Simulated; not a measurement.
# P: what a guessed cell relaxes into, part 2 of 4

Where does this trial cell of P go when cell and atoms are let free?

DFT PBE, scalar-relativistic, plane waves, PAW. The steps go on from the part before.

## Step 3: Coarse relaxation

Input file input.yaml:

```yaml
crystal:
  lattice:
    - [3.78982582, 0.0, 0.0]
    - [0.0, 3.7529481, 0.0]
    - [0.0, 0.0, 5.0516002]
  atoms:
    - { symbol: P, position: [0.0, 0.26403994, 0.27276253] }
    - { symbol: P, position: [0.5, 0.73596006, 0.77276253] }
    - { symbol: P, position: [0.5, 0.26403994, 0.22723747] }
    - { symbol: P, position: [0.0, 0.73596006, 0.72723747] }
    - { symbol: P, position: [0.5, 0.0, 0.0] }
    - { symbol: P, position: [0.0, 0.0, 0.5] }
basis:
  ecutwfc: 420
kpoints:
  mp_grid: { grid: [4, 4, 4] }
hamiltonian:
  xc: pbe
scf:
  occupations: { method: gaussian, width: 0.1 }
  lower_state_search: "off"
output:
  forces: true
  stress: true
  eigenvalues: true
relax:
  adjacent_minimum: "off"
  f_tol: 0.04
  max_steps: 70
  cell: { stress_tol: 0.4 }
```

Started as:

```
$ dft run input.yaml --threads 1 --pin off --max-ram 2560MiB --backend cpu --events-out ev --progress --plain --runs-dir out
```

What it wrote:

```text
Warning: RAYON_NUM_THREADS=1 ignored (pool sized by the plan → 1); use --threads N
Engine: dft, x86_64-unknown-linux-gnu
Pseudopotentials: kind: paw
Pseudopotential: P, paw, valence charge 5, recommended cutoff 420 eV (normal), P.paw
Functional definition: PBE
  parameter kappa = 0.804
  parameter beta = 0.06672455060314922
  exchange = pbe_x(kappa = kappa, mu = beta*pi^2/3)
  correlation = pbe_c(beta = beta)
Crystal: 6 atoms, lattice volume = 71.849 Å³
Basis set: ecut = 420 eV, 1413 PW (Γ), exchange–correlation on 54×54×72 points (8 copies of the dense FFT grid, shifted against one another)
Bands: 21, of which v1, the nominal top of the filled ones, is band 15 counted from 1 (14 counted from 0)
Symmetry: 8 space group operations
Space group: Pmna (ITA 53), of the structure as read, at distance tolerance 4.2e-5 Å
k-points: 27 of 64
Non-local potential: P, projectors of the file, l = 0: 2, l = 1: 2, l = 2: 2
PAW form: soft (Blöchl's): semilocal exchange-correlation on the pseudo side does not see the compensation charge
PAW one-centre angular grid: P, 110 points (default); XC on 64 Gauss nodes
Initial density: superposition of atomic densities (neutral atoms: chi_scale 0, normalization atom), corrected by the library's trained network
Initial wavefunctions: pseudopotential atomic-orbital guess
Functional: x = pbe(κ = 0.804, μ = 0.2195149727645171), c = pbe(β = 0.06672455060314922)
SCF iter   1: F=—  HF=-4494.740073 eV  |F-HF|=—  |Δ(HF+E_count)|=         —  Δρ=1.36e-2  dr2=9.99e-2  ethr=1.77e-3  ⟨swp⟩=11.2  Hψ=4911  notcnv=0  defer=2
preconditioner: auto → Kerker (q_TF=auto, 2.359 Å⁻¹)  [metal: Δε(μ)=0.079 eV  Ē_g=11.386 eV  σ=0.100 eV  W_gap=0.38  n_scr=18 (ndim 8)  ℏωp=24.0 eV  f_vac=0.000  D(μ)=1.16/eV (n_scr^D=6)]
SCF iter   2: F=—  HF=-4494.726125 eV  |F-HF|=—  |Δ(HF+E_count)|=   1.39e-2  Δρ=8.04e-3  dr2=3.63e-2  ethr=3.33e-4  ⟨swp⟩=1.7  Hψ=833  notcnv=0  defer=7
SCF iter   3: F=—  HF=-4494.719144 eV  |F-HF|=—  |Δ(HF+E_count)|=   6.98e-3  Δρ=1.12e-3  dr2=6.13e-4  ethr=1.21e-4  ⟨swp⟩=2.2  Hψ=1022  notcnv=0  defer=7
SCF iter   4: F=—  HF=-4494.719077 eV  |F-HF|=—  |Δ(HF+E_count)|=   6.72e-5  Δρ=3.63e-4  dr2=1.08e-4  ethr=2.04e-6  ⟨swp⟩=3.0  Hψ=1021  notcnv=0  defer=7
SCF iter   5: F=—  HF=-4494.719091 eV  |F-HF|=—  |Δ(HF+E_count)|=   1.40e-5  Δρ=1.09e-4  dr2=1.11e-5  ethr=3.59e-7  ⟨swp⟩=2.6  Hψ=872  notcnv=0  defer=7
SCF iter   6: F=—  HF=-4494.719107 eV  |F-HF|=—  |Δ(HF+E_count)|=   1.60e-5  Δρ=3.14e-5  dr2=9.71e-7  ethr=3.69e-8  ⟨swp⟩=2.9  Hψ=1006  notcnv=0  defer=9
SCF iter   7: F=-4494.719107 eV  HF=-4494.719107 eV  |F-HF|=1.18e-8  |Δ(HF+E_count)|=   1.40e-7  Δρ=5.00e-6  dr2=2.83e-8  ethr=3.33e-10  ⟨swp⟩=14.5  Hψ=3764  notcnv=0
SCF 1 converged in 7 iterations: F = -4494.719107 eV  dr2 = 2.83e-8
relax step   1: F+E_penalty+E_count = -4494.71910663 eV  Δ(F+E_penalty+E_count) = +0.000e0 eV  max|allowed force component| = 2.494e1 eV/Å  Δτ_max = 0.0000 Å  P = +227.463 GPa  Ω = 71.849 Å³  (7 SCF iters, dr2 threshold 1.00e-7 eV, accepted)
Crystal: 6 atoms, lattice volume = 80.961 Å³
Basis set: ecut = 420 eV, 1581 PW (Γ), exchange–correlation on 54×54×72 points (8 copies of the dense FFT grid, shifted against one another)
Initial density: handed on by an earlier stage of this run
Initial wavefunctions: those handed on with the density
SCF iter   1: F=—  HF=-4518.529770 eV  |F-HF|=—  |Δ(HF+E_count)|=         —  Δρ=5.74e-2  dr2=3.90e0  ethr=3.10e-3  ⟨swp⟩=10.0  Hψ=4082  notcnv=0  defer=1
preconditioner: auto → Kerker (q_TF=auto, 2.312 Å⁻¹)  [metal: Δε(μ)=0.033 eV  Ē_g=10.164 eV  σ=0.100 eV  W_gap=0.18  n_scr=18 (ndim 8)  ℏωp=22.6 eV  f_vac=0.000  D(μ)=2.53/eV (n_scr^D=20)]
SCF iter   2: F=—  HF=-4517.472422 eV  |F-HF|=—  |Δ(HF+E_count)|=    1.06e0  Δρ=2.88e-2  dr2=9.57e-1  ethr=3.10e-3  ⟨swp⟩=3.7  Hψ=1379  notcnv=0  defer=31
SCF iter   3: F=—  HF=-4517.140453 eV  |F-HF|=—  |Δ(HF+E_count)|=   3.32e-1  Δρ=4.10e-3  dr2=1.81e-2  ethr=3.10e-3  ⟨swp⟩=3.4  Hψ=1147  notcnv=0  defer=31
SCF iter   4: F=—  HF=-4517.138621 eV  |F-HF|=—  |Δ(HF+E_count)|=   1.83e-3  Δρ=1.21e-3  dr2=1.38e-3  ethr=6.02e-5  ⟨swp⟩=2.7  Hψ=1114  notcnv=0  defer=30
SCF iter   5: F=—  HF=-4517.138895 eV  |F-HF|=—  |Δ(HF+E_count)|=   2.74e-4  Δρ=1.97e-4  dr2=2.50e-5  ethr=4.62e-6  ⟨swp⟩=2.5  Hψ=961  notcnv=0  defer=30
SCF iter   6: F=—  HF=-4517.138916 eV  |F-HF|=—  |Δ(HF+E_count)|=   2.03e-5  Δρ=4.91e-5  dr2=2.00e-6  ethr=8.33e-8  ⟨swp⟩=2.7  Hψ=1010  notcnv=0  defer=30
SCF iter   7: F=-4517.138917 eV  HF=-4517.138917 eV  |F-HF|=1.48e-8  |Δ(HF+E_count)|=   1.39e-6  Δρ=8.62e-6  dr2=5.98e-8  ethr=2.00e-9  ⟨swp⟩=14.5  Hψ=3722  notcnv=0
SCF 2 converged in 7 iterations: F = -4517.138917 eV  dr2 = 5.98e-8
relax step   2: F+E_penalty+E_count = -4517.13891703 eV  Δ(F+E_penalty+E_count) = -2.242e1 eV  max|allowed force component| = 8.570e0 eV/Å  Δτ_max = 0.1552 Å  P = +97.372 GPa  Ω = 80.961 Å³  energy of the carried Pulay correction = -4.122e-3 eV  (7 SCF iters, dr2 threshold 6.00e-7 eV, accepted)
Crystal: 6 atoms, lattice volume = 89.388 Å³
Basis set: ecut = 420 eV, 1743 PW (Γ), exchange–correlation on 54×54×72 points (8 copies of the dense FFT grid, shifted against one another)
iter 1 solved again at ethr=2.40e-3 eV; its pass at ethr=3.10e-3 eV (dr2=7.20e-1 eV) is discarded
SCF iter   1: F=—  HF=-4523.801211 eV  |F-HF|=—  |Δ(HF+E_count)|=         —  Δρ=2.34e-2  dr2=7.28e-1  ethr=2.40e-3  ⟨swp⟩=1.1  Hψ=4248  notcnv=0
preconditioner: auto → Resta (q_TF=auto, 2.274 Å⁻¹)  ε∞=6.1  [insulator: Δε(μ)=0.119 eV  Ē_g=9.489 eV  σ=0.100 eV  W_gap=0.57  n_scr=18 (ndim 8)  ℏωp=21.5 eV  f_vac=0.000  D(μ)=1.98/eV (n_scr^D=14)  ε∞_Penn≈6.1]
SCF iter   2: F=—  HF=-4523.579691 eV  |F-HF|=—  |Δ(HF+E_count)|=   2.22e-1  Δρ=1.10e-2  dr2=1.45e-1  ethr=2.40e-3  ⟨swp⟩=3.4  Hψ=1048  notcnv=0
preconditioner: auto → Kerker (q_TF=auto, 2.274 Å⁻¹)  [metal: Δε(μ)=0.096 eV  Ē_g=9.536 eV  σ=0.100 eV  W_gap=0.45  n_scr=18 (ndim 8)  ℏωp=21.5 eV  f_vac=0.000  D(μ)=1.77/eV (n_scr^D=6)]
SCF iter   3: F=—  HF=-4523.525728 eV  |F-HF|=—  |Δ(HF+E_count)|=   5.40e-2  Δρ=1.70e-3  dr2=2.97e-3  ethr=4.85e-4  ⟨swp⟩=3.4  Hψ=1205  notcnv=0  defer=2
SCF iter   4: F=—  HF=-4523.525488 eV  |F-HF|=—  |Δ(HF+E_count)|=   2.40e-4  Δρ=5.54e-4  dr2=3.63e-4  ethr=9.88e-6  ⟨swp⟩=2.3  Hψ=953  notcnv=0  defer=2
SCF iter   5: F=—  HF=-4523.525574 eV  |F-HF|=—  |Δ(HF+E_count)|=   8.58e-5  Δρ=1.17e-4  dr2=1.04e-5  ethr=1.21e-6  ⟨swp⟩=2.7  Hψ=990  notcnv=0  defer=2
SCF iter   6: F=—  HF=-4523.525581 eV  |F-HF|=—  |Δ(HF+E_count)|=   6.61e-6  Δρ=2.27e-5  dr2=6.26e-7  ethr=3.48e-8  ⟨swp⟩=2.3  Hψ=918  notcnv=0  defer=2
SCF iter   7: F=-4523.525581 eV  HF=-4523.525581 eV  |F-HF|=4.67e-9  |Δ(HF+E_count)|=   3.95e-7  Δρ=5.14e-6  dr2=2.30e-8  ethr=2.00e-9  ⟨swp⟩=8.9  Hψ=3056  notcnv=0
SCF 3 converged in 7 iterations: F = -4523.525581 eV  dr2 = 2.30e-8
relax step   3: F+E_penalty+E_count = -4523.52558097 eV  Δ(F+E_penalty+E_count) = -6.387e0 eV  max|allowed force component| = 4.746e0 eV/Å  Δτ_max = 0.0687 Å  P = +50.765 GPa  Ω = 89.388 Å³  energy of the carried Pulay correction = -7.522e-3 eV  (7 SCF iters, dr2 threshold 6.00e-7 eV, accepted)
[... from here on, the SCF cycles and remarks between the steps are left out ...]
relax step   4: F+E_penalty+E_count = -4527.06709906 eV  Δ(F+E_penalty+E_count) = -3.542e0 eV  max|allowed force component| = 2.904e0 eV/Å  Δτ_max = 0.0923 Å  P = +22.872 GPa  Ω = 96.023 Å³  energy of the carried Pulay correction = -9.962e-3 eV  (7 SCF iters, dr2 threshold 6.00e-7 eV, accepted)
relax step   5: F+E_penalty+E_count = -4529.28157380 eV  Δ(F+E_penalty+E_count) = -2.214e0 eV  max|allowed force component| = 1.606e0 eV/Å  Δτ_max = 0.1442 Å  P = +4.662 GPa  Ω = 99.142 Å³  energy of the carried Pulay correction = -1.105e-2 eV  (6 SCF iters, dr2 threshold 6.00e-7 eV, accepted)
relax step   6: F+E_penalty+E_count = -4530.17648728 eV  Δ(F+E_penalty+E_count) = -8.949e-1 eV  max|allowed force component| = 6.080e-1 eV/Å  Δτ_max = 0.2000 Å  P = +2.308 GPa  Ω = 94.887 Å³  energy of the carried Pulay correction = -9.558e-3 eV  (6 SCF iters, dr2 threshold 6.00e-7 eV, accepted)
relax step   7: F+E_penalty+E_count = -4530.58852866 eV  Δ(F+E_penalty+E_count) = -4.120e-1 eV  max|allowed force component| = 7.340e-1 eV/Å  Δτ_max = 0.2000 Å  P = +4.703 GPa  Ω = 91.739 Å³  energy of the carried Pulay correction = -8.409e-3 eV  (6 SCF iters, dr2 threshold 6.00e-7 eV, accepted)
relax step   8: F+E_penalty+E_count = -4530.79860111 eV  Δ(F+E_penalty+E_count) = -2.101e-1 eV  max|allowed force component| = 5.704e-1 eV/Å  Δτ_max = 0.1033 Å  P = +6.124 GPa  Ω = 89.793 Å³  energy of the carried Pulay correction = -7.676e-3 eV  (5 SCF iters, dr2 threshold 6.00e-7 eV, accepted)
relax step   9: F+E_penalty+E_count = -4530.86564491 eV  Δ(F+E_penalty+E_count) = -6.704e-2 eV  max|allowed force component| = 3.959e-1 eV/Å  Δτ_max = 0.1672 Å  P = +7.563 GPa  Ω = 88.508 Å³  energy of the carried Pulay correction = -7.183e-3 eV  (6 SCF iters, dr2 threshold 6.00e-7 eV, accepted)
relax step  10: F+E_penalty+E_count = -4531.04974245 eV  Δ(F+E_penalty+E_count) = -1.841e-1 eV  max|allowed force component| = 2.423e-1 eV/Å  Δτ_max = 0.0452 Å  P = +2.804 GPa  Ω = 90.708 Å³  energy of the carried Pulay correction = -8.023e-3 eV  (5 SCF iters, dr2 threshold 6.00e-7 eV, accepted)
relax step  11: F+E_penalty+E_count = -4531.07520750 eV  Δ(F+E_penalty+E_count) = -2.547e-2 eV  max|allowed force component| = 6.725e-2 eV/Å  Δτ_max = 0.0399 Å  P = +0.649 GPa  Ω = 93.328 Å³  energy of the carried Pulay correction = -8.994e-3 eV  (5 SCF iters, dr2 threshold 6.00e-7 eV, accepted)
relax step  12: F+E_penalty+E_count = -4531.02902124 eV  Δ(F+E_penalty+E_count) = +4.619e-2 eV  max|allowed force component| = 4.536e-1 eV/Å  Δτ_max = 0.0192 Å  P = -0.374 GPa  Ω = 95.039 Å³  energy of the carried Pulay correction = -9.612e-3 eV  (5 SCF iters, dr2 threshold 6.00e-7 eV, rejected (line search))
relax step  13: F+E_penalty+E_count = -4531.09648402 eV  Δ(F+E_penalty+E_count) = -2.128e-2 eV  max|allowed force component| = 1.895e-2 eV/Å  Δτ_max = 0.0116 Å  P = +0.145 GPa  Ω = 93.636 Å³  energy of the carried Pulay correction = -9.106e-3 eV  (6 SCF iters, accepted)
relax step  14: F+E_penalty+E_count = -4531.10285879 eV  Δ(F+E_penalty+E_count) = -6.375e-3 eV  max|allowed force component| = 3.659e-2 eV/Å  Δτ_max = 0.0035 Å  P = -0.230 GPa  Ω = 94.033 Å³  energy of the carried Pulay correction = -9.250e-3 eV  (5 SCF iters, dr2 threshold 6.00e-7 eV, accepted)
relax step  15: F+E_penalty+E_count = -4531.03375556 eV  Δ(F+E_penalty+E_count) = +6.910e-2 eV  max|allowed force component| = 1.735e-1 eV/Å  Δτ_max = 0.0094 Å  P = -0.592 GPa  Ω = 94.997 Å³  energy of the carried Pulay correction = -9.597e-3 eV  (6 SCF iters, dr2 threshold 6.00e-7 eV, rejected (line search))
relax step  16: F+E_penalty+E_count = -4531.11015550 eV  Δ(F+E_penalty+E_count) = -7.297e-3 eV  max|allowed force component| = 5.378e-2 eV/Å  Δτ_max = 0.0038 Å  P = -0.186 GPa  Ω = 93.938 Å³  energy of the carried Pulay correction = -9.216e-3 eV  (7 SCF iters, accepted)
relax step  17: F+E_penalty+E_count = -4531.10832504 eV  Δ(F+E_penalty+E_count) = +1.830e-3 eV  max|allowed force component| = 1.073e-1 eV/Å  Δτ_max = 0.0160 Å  P = +0.279 GPa  Ω = 93.376 Å³  energy of the carried Pulay correction = -9.011e-3 eV  (4 SCF iters, dr2 threshold 6.00e-7 eV, rejected (line search))
relax step  18: F+E_penalty+E_count = -4531.11265310 eV  Δ(F+E_penalty+E_count) = -2.498e-3 eV  max|allowed force component| = 1.378e-2 eV/Å  Δτ_max = 0.0049 Å  P = -0.117 GPa  Ω = 93.822 Å³  energy of the carried Pulay correction = -9.174e-3 eV  (5 SCF iters, accepted)
relax step  19: F+E_penalty+E_count = -4531.22486574 eV  Δ(F+E_penalty+E_count) = -1.122e-1 eV  max|allowed force component| = 1.136e-2 eV/Å  Δτ_max = 0.0000 Å  P = +1.065 GPa  Ω = 93.822 Å³  stress off target by 2.50e0 GPa  SCF on the basis re-selected at this cell (its energy is not comparable with the rows above)  (5 SCF iters)
relax step  20: F+E_penalty+E_count = -4531.23169975 eV  Δ(F+E_penalty+E_count) = -6.834e-3 eV  max|allowed force component| = 1.021e-2 eV/Å  Δτ_max = 0.0034 Å  P = +0.137 GPa  Ω = 94.821 Å³  energy of the carried Pulay correction = -1.820e-4 eV  (4 SCF iters, dr2 threshold 6.00e-7 eV, accepted)
relax step  21: F+E_penalty+E_count = -4531.23302549 eV  Δ(F+E_penalty+E_count) = -1.326e-3 eV  max|allowed force component| = 1.323e-2 eV/Å  Δτ_max = 0.0020 Å  P = +0.066 GPa  Ω = 94.983 Å³  energy of the carried Pulay correction = -2.153e-4 eV  (4 SCF iters, dr2 threshold 6.00e-7 eV, accepted)
iter 1 solved again at ethr=1.83e-7 eV; its pass at ethr=3.10e-3 eV (dr2=5.50e-5 eV) is discarded
SCF iter   1: F=—  HF=-4531.233288 eV  |F-HF|=—  |Δ(HF+E_count)|=         —  Δρ=1.69e-5  dr2=1.67e-7  ethr=1.83e-7  ⟨swp⟩=3.3  Hψ=5225  notcnv=0
preconditioner: auto → Kerker (q_TF=auto, 2.251 Å⁻¹)  [metal: Δε(μ)=0.045 eV  Ē_g=8.763 eV  σ=0.100 eV  W_gap=0.24  n_scr=18 (ndim 8)  ℏωp=20.9 eV  f_vac=0.000  D(μ)=2.00/eV (n_scr^D=10)]
SCF iter   2: F=—  HF=-4531.233278 eV  |F-HF|=—  |Δ(HF+E_count)|=   1.04e-5  Δρ=9.82e-6  dr2=7.69e-8  ethr=5.58e-10  ⟨swp⟩=2.3  Hψ=969  notcnv=0
SCF iter   3: F=—  HF=-4531.233278 eV  |F-HF|=—  |Δ(HF+E_count)|=   8.24e-8  Δρ=2.09e-6  dr2=5.71e-9  ethr=2.56e-10  ⟨swp⟩=2.8  Hψ=1015  notcnv=0
SCF iter   4: F=-4531.233278 eV  HF=-4531.233278 eV  |F-HF|=2.42e-10  |Δ(HF+E_count)|=   2.33e-9  Δρ=5.49e-7  dr2=1.82e-10  ethr=1.28e-11  ⟨swp⟩=7.5  Hψ=2720  notcnv=0
SCF 22 converged in 4 iterations: F = -4531.233278 eV  dr2 = 1.82e-10
relax step  22: F+E_penalty+E_count = -4531.23327766 eV  Δ(F+E_penalty+E_count) = -2.522e-4 eV  max|allowed force component| = 1.314e-2 eV/Å  Δτ_max = 0.0000 Å  P = +0.068 GPa  Ω = 94.983 Å³  stress off target by 1.82e-1 GPa  SCF on the basis re-selected at this cell (its energy is not comparable with the rows above)  (4 SCF iters)
basis re-selected at this cell: Δ(F+E_penalty+E_count) = -2.522e-4 eV, ΔP = +0.002 GPa vs the last step (what re-selecting the basis moved, of the pressure what is left beyond the Pulay correction that the steps carried, after the strain that the cell walked since its last selection, with what the two solves' SCF thresholds leave and, on support functions, any second-order correction that the steps lacked; it is no measure of the basis error at this ecutwfc). This SCF's stress stands 1.82e-1 GPa from its target on what of the cell is left free (relax.cell.stress_tol is 4.00e-1 GPa) and its largest allowed force component is 1.31e-2 eV/Å (relax.f_tol is 4.00e-2 eV/Å): within both
SCF converged after 4 iterations
Free energy (F): -4531.233278 eV
Harris-Foulkes:  -4531.233278 eV  (|F-HF|=2.42e-10)
Internal energy: -4531.223282 eV  (E = F + TS)
E sigma→0 (E₀):  -4531.228280 eV
Entropy (-TS):   -0.009996 eV (-1.666 meV/atom)
Fermi energy:    9.713915 eV
--- Per-component energies (eV) ---
  E_band       = 95.358983
  E_kinetic    = 423.221611
  E_local      = -227.276114  (includes V_loc(G=0)·N_el)
  E_nonlocal   = 200.318661
  E_hartree    = 54.796674
  E_xc         = -369.451146
  E_vxc        = -365.900377  (∫ρ·V_xc dr)
  E_paw        = -3415.228138  (= ΣΔE_a)
  E_vpaw       = -44.598077  (= ΣTr[D̂ρ^β])
  E_aug_tail   = 0.000021  (compensation charges beyond the density's cutoff)
  E_ewald      = -1197.604852
  E_smearing   = -0.009996  (= −TS)
  E_closure    = -0.000000  (closes the sum)
  Σ components = -4531.233278   (vs F -4531.233278, Δ=0.00e0)
--- Forces (eV/Å), atoms counted from 1 ---
  atom   1  P      0.00000000    -0.00322916     0.01314343
  atom   2  P      0.00000000     0.00322916     0.01314343
  atom   3  P     -0.00000000    -0.00322916    -0.01314343
  atom   4  P     -0.00000000     0.00322916    -0.01314343
  atom   5  P      0.00000000     0.00000000     0.00000000
  atom   6  P      0.00000000     0.00000000     0.00000000
  max |Σ_I F_I| component: 1.73e-18 eV/Å
--- Stress (GPa, compression-positive) ---
        0.182425      -0.000000       0.000000
       -0.000000       0.010481      -0.000000
        0.000000      -0.000000       0.010940
  P = ⅓ Tr σ = 0.0679 GPa (0.679 kbar)
--- Band table (eV; the first three rows and the last of 27) ---
  k-point 0: bands = ["-6.3869", "-2.6480", "-2.5941", "0.2872", "1.6594", "1.9427", "2.4128", "4.0039", "4.4296", "6.6609", "7.2789", "7.7103", "7.8141", "8.5394", "9.3553", "10.5597", "10.6737", "11.0952", "11.5526", "13.5903", "13.6013"]
  k-point 1: bands = ["-6.1154", "-4.0546", "-1.6322", "0.5593", "1.4819", "1.9103", "3.7052", "3.8848", "4.2441", "5.9458", "6.7805", "7.2553", "8.1493", "8.7709", "9.3338", "10.1794", "10.5917", "10.6202", "12.5662", "13.2143", "13.7613"]
  k-point 2: bands = ["-5.3151", "-5.3151", "-0.7096", "-0.7096", "2.6374", "2.6374", "3.9119", "3.9119", "4.9366", "4.9366", "5.7997", "5.7997", "8.9947", "8.9947", "10.1183", "10.1183", "10.4373", "10.4373", "12.4539", "12.4539", "14.7047"]
  k-point 26: bands = ["-2.3212", "-2.3212", "-2.2810", "-2.2810", "-1.3711", "-1.3711", "2.9333", "2.9333", "6.5220", "6.5220", "7.0945", "7.0945", "8.9221", "8.9221", "10.1917", "10.1917", "10.2747", "10.2747", "10.7494", "10.7494", "13.9963"]
--- Relaxed structure (20 steps of the walk, 17 accepted, 2 SCFs on fresh bases) ---
  F+E_penalty+E_count = -4531.23327766 eV   max|allowed force component| = 1.314e-2 eV/Å   (the final SCF, on the basis selected at the relaxed cell)
  cell:  # Å, volume = 94.9827 Å³
    - [4.726719400387404, -7.809480851969267e-33, 3.807890720600807e-33]
    - [-7.733489009102915e-33, 3.652550493101679, -4.521106203003259e-33]
    - [-3.34916611564199e-33, -6.085568036315905e-33, 5.501590956720694]
  atoms:
    - { symbol: P, position: [7.188094915882622e-34, 0.5001928547927095, 0.22214608282189777] }
    - { symbol: P, position: [0.5, 0.4998071452072905, 0.7221460828218979] }
    - { symbol: P, position: [0.5, 0.5001928547927095, 0.2778539171781023] }
    - { symbol: P, position: [2.843718930014246e-33, 0.4998071452072905, 0.7778539171781026] }
    - { symbol: P, position: [0.5, -9.051995169134492e-19, 2.8616732112872625e-20] }
    - { symbol: P, position: [-4.4407094823287716e-33, -9.051995169134494e-19, 0.5000000000000001] }
```

It took 46 s on 1 thread of Intel Xeon Platinum 8488C (Sapphire Rapids), shared host; peak memory 0.41 GiB.

Relaxation path:

```
step  E - E(step 1) (eV/cell)  largest force component (eV/Å)  pressure (GPa)  volume (Å³)
   1                   0.0000                         24.9393          227.46        71.85
   2                 -22.4198                          8.5701           97.37        80.96
   3                 -28.8065                          4.7464           50.76        89.39
   4                 -32.3480                          2.9042           22.87        96.02
   5                 -34.5625                          1.6062            4.66        99.14
   6                 -35.4574                          0.6080            2.31        94.89
   7                 -35.8694                          0.7340            4.70        91.74
   8                 -36.0795                          0.5704            6.12        89.79
   9                 -36.1465                          0.3959            7.56        88.51
  10                 -36.3306                          0.2423            2.80        90.71
  11                 -36.3561                          0.0672            0.65        93.33
  12                 -36.3099                          0.4536           -0.37        95.04
  13                 -36.3774                          0.0189            0.14        93.64
  14                 -36.3838                          0.0366           -0.23        94.03
  15                 -36.3146                          0.1735           -0.59        95.00
  16                 -36.3910                          0.0538           -0.19        93.94
  17                 -36.3892                          0.1073            0.28        93.38
  18                 -36.3935                          0.0138           -0.12        93.82
  19                 -36.5058                          0.0114            1.06        93.82
  20                 -36.5126                          0.0102            0.14        94.82
  21                 -36.5139                          0.0132            0.07        94.98
  22                 -36.5142                          0.0131            0.07        94.98
```

Step 1 is the start. Steps 19, 22 each repeat the geometry before them on a plane-wave basis chosen anew, so the energy can jump there without any move. Steps 12, 15, 17 were tried and not accepted.

|  | before | after | change |
| --- | --- | --- | --- |
| a (Å) | 3.790 | 4.727 | +24.7 % |
| b (Å) | 3.753 | 3.653 | -2.7 % |
| c (Å) | 5.052 | 5.502 | +8.9 % |
| volume (Å³/atom) | 11.97 | 15.83 | +32.2 % |
| shortest distance (Å) | 1.516 | 2.381 | +57.0 % |
| space group (0.01 Å) | Pmna | Cmmm | changed |

The run keeps the 8 symmetry operations of the start, so it could not have lowered the symmetry.

(Part 2 of 4 ends here.)
